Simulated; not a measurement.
**YbAsIr: a trial structure relaxed**

Where does this trial cell of YbAsIr go when cell and atoms are let free?

Method: DFT PBE, scalar-relativistic, plane waves, PAW.

1 further run of the same task is left out (it didn't finish).

## (1) The system as given

The structure is tetragonal, space group P4/mmm (No. 123). The conventional cell has a = 3.916 Å, b = 3.916 Å, c = 4.522 Å, α = 90.00°, β = 90.00°, γ = 90.00°. Yb (site symmetry 4/mmm) has 2 Ir at 2.26 Å as nearest neighbours. As (site symmetry 4/mmm) is surrounded by 4 Ir at 2.77 Å. Ir (site symmetry 4/mmm) is surrounded by 2 Yb at 2.26 Å and 4 As at 2.77 Å.

As a file:

```
CELL_PARAMETERS angstrom
3.91631 0.00000 0.00000
0.00000 3.91631 0.00000
0.00000 0.00000 4.52181
ATOMIC_POSITIONS crystal
Yb 0.50000 0.50000 0.50000
As 0.00000 0.00000 0.00000
Ir 0.50000 0.50000 0.00000
```

Recipe of the guess: random cell by space group and Wyckoff sites (P4/mmm, No. 123). Its size is a rough estimate.

## (2) Probe: one point on a coarse mesh

File input.yaml:

```yaml
crystal:
  lattice:
    - [3.91631125, 0.0, 0.0]
    - [0.0, 3.91631125, 0.0]
    - [0.0, 0.0, 4.52180995]
  atoms:
    - { symbol: Yb, position: [0.5, 0.5, 0.5] }
    - { symbol: As, position: [0.0, 0.0, 0.0] }
    - { symbol: Ir, position: [0.5, 0.5, 0.0] }
basis:
  ecutwfc: 420
kpoints:
  mp_grid: { grid: [4, 4, 4] }
hamiltonian:
  xc: pbe
scf:
  occupations: { method: gaussian, width: 0.1 }
  lower_state_search: "off"
output:
  forces: true
  stress: true
  eigenvalues: true
```

On the command line:

```sh
$ dft run input.yaml --threads 1 --pin off --max-ram 2048MiB --backend cpu --events-out ev --progress --plain --runs-dir out
```

The log of the run, cut to the lines that bear on the results:

```text
Warning: RAYON_NUM_THREADS=1 ignored (pool sized by the plan → 1); use --threads N
[...]
Pseudopotentials: kind: paw
Pseudopotential: Yb, paw, valence charge 24, recommended cutoff 420 eV (normal), Yb.paw
Pseudopotential: As, paw, valence charge 15, recommended cutoff 420 eV (normal), As.paw
Pseudopotential: Ir, paw, valence charge 17, recommended cutoff 420 eV (normal), Ir.paw
Functional definition: PBE
[...]
Crystal: 3 atoms, lattice volume = 69.353 Å³
Basis set: ecut = 420 eV, 1343 PW (Γ), exchange–correlation on 54×54×64 points (8 copies of the dense FFT grid, shifted against one another)
Bands: 34, of which v1, the nominal top of the filled ones, is band 28 counted from 1 (27 counted from 0)
[...]
SCF iter  14: F=-30584.676099 eV  HF=-30584.676099 eV  |F-HF|=6.33e-8  |Δ(HF+E_count)|=   3.34e-9  Δρ=8.70e-6  dr2=5.66e-8  ethr=1.79e-10  ⟨swp⟩=10.9  Hψ=3339  notcnv=0
[...]
SCF converged after 14 iterations
Free energy (F): -30584.676099 eV
[...]
E sigma→0 (E₀):  -30584.670043 eV
Entropy (-TS):   -0.012112 eV (-4.037 meV/atom)
Fermi energy:    13.594480 eV
[...]
--- Forces (eV/Å), atoms counted from 1 ---
  atom   1  Yb     0.00000000     0.00000000     0.00000000
  atom   2  As    -0.00000000     0.00000000     0.00000000
  atom   3  Ir     0.00000000     0.00000000     0.00000000
[...]
--- Stress (GPa, compression-positive) ---
       -8.243453       0.000000       0.000000
        0.000000      -8.243453       0.000000
        0.000000       0.000000      45.959869
  P = ⅓ Tr σ = 9.8243 GPa (98.243 kbar)
--- Band table (eV; the first three rows and the last of 18) ---
[...]
```

It took 4.4 s on 1 thread of Arm Neoverse V1, shared host; peak memory 0.36 GiB.

From the probe: pressure 9.8 GPa, largest force 0.00 eV/Å, gap on this mesh none (metal). A cheap, loose relaxation comes first.

(Continued in part 2 of 3.)
